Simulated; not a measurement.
# ZnF2: lattice vibrations and screening

This session takes ZnF2 and sets out to find the equilibrium cell, relax to small forces and stress and compute the phonons at Γ and, if it has a gap, its response to an electric field.

Computed with an electronic-structure code (DFT r2SCAN, scalar-relativistic, plane waves, PAW, unless a step's input says otherwise).

**1. Starting point**

The structure is orthorhombic, space group Pnnm (No. 58). Conventional cell: a = 4.505 Å, b = 4.595 Å, c = 3.026 Å, α = 90.00°, β = 90.00°, γ = 90.00°. Zn (site symmetry 2/m) has 6 F at 1.96 to 1.97 Å as nearest neighbours. Around F (site symmetry m) lie 3 Zn at 1.96 to 1.97 Å.

Coordinates:

```cif
data_structure
_symmetry_space_group_name_H-M 'P 1'
_symmetry_Int_Tables_number 1
_cell_length_a 4.5052
_cell_length_b 4.5950
_cell_length_c 3.0260
_cell_angle_alpha 90.000
_cell_angle_beta 90.000
_cell_angle_gamma 90.000
_cell_volume 62.64
loop_
_atom_site_label
_atom_site_type_symbol
_atom_site_fract_x
_atom_site_fract_y
_atom_site_fract_z
_atom_site_occupancy
Zn1 Zn 0.00000 0.00000 0.00000 1
Zn2 Zn 0.50000 0.50000 0.50000 1
F1 F 0.28789 0.31917 0.00000 1
F2 F 0.21211 0.81917 0.50000 1
F3 F 0.71211 0.68083 0.00000 1
F4 F 0.78789 0.18083 0.50000 1
```

(A quick probe on a coarse mesh, which set the mesh and smearing, is not shown.)

**3. Coarse relaxation**

input.yaml reads:

```yaml
crystal:
  lattice:
    - [4.50519187, 0.0, 0.0]
    - [0.0, 4.59498771, 0.0]
    - [0.0, 0.0, 3.02597828]
  atoms:
    - { symbol: Zn, position: [0.0, 0.0, 0.0] }
    - { symbol: Zn, position: [0.5, 0.5, 0.5] }
    - { symbol: F, position: [0.28789257, 0.31916763, 0.0] }
    - { symbol: F, position: [0.21210743, 0.81916763, 0.5] }
    - { symbol: F, position: [0.71210743, 0.68083237, 0.0] }
    - { symbol: F, position: [0.78789257, 0.18083237, 0.5] }
basis:
  ecutwfc: 500
kpoints:
  mp_grid: { grid: [4, 4, 6] }
hamiltonian:
  xc: r2scan
scf:
  occupations: { method: gaussian, width: 0.1 }
output:
  forces: true
  stress: true
  eigenvalues: true
relax:
  adjacent_minimum: "off"
  f_tol: 0.05
  max_steps: 80
  cell: { stress_tol: 0.5 }
```

Run with:

```
$ dft run input.yaml --threads 4 --pin off --max-ram 10240MiB --backend cpu --events-out ev --progress --plain --runs-dir out
```

Further runs follow: relaxing cell and atoms; a stricter relaxation; phonons at the zone centre.

Before running it: what results should come out? Wanted: relaxed cell; volume; formation energy; optical modes at Γ; ε∞, principal values; ε0 with the ions free; mean Born charges; LO modes for q along x.

**Answer**, as computed:

| quantity | value |
| --- | --- |
| relaxed cell | a = 4.703 Å, b = 4.703 Å, c = 3.127 Å, α = 90.00°, β = 90.00°, γ = 90.00° |
| space group (0.01 Å) | P4_2/mnm (No. 136) |
| volume | 11.53 Å³/atom |
| formation energy (elements from runs with the same settings, not shown) | -2.59 eV/atom |
| optical modes at Γ | 59 to 521 cm⁻¹ |
| ε∞, principal values | 2.38, 2.38, 2.48 |
| ε0 with the ions free | 6.4, 8.1, 8.1 |
| mean Born charges | Zn +2.29, F -1.15 e |
| LO modes for q along x | 226, 258, 506 cm⁻¹ |

Relaxation raised the volume by 10.4 %. No zone-centre mode is imaginary. That tests stability at Γ alone. Of the static screening, 68 % comes from the ions' motion, most of it from the mode at 168 cm⁻¹.

Wall time of the runs: r2SCAN single point (6 atoms), 3 s; r2SCAN cell relaxation (3 runs, 6 atoms), 16 to 36 s each; r2SCAN phonon run, 5.2 min. They ran on 4 threads of Arm Neoverse V2. Each time covers all that its run computed. The hosts were shared, and the program was a development build.
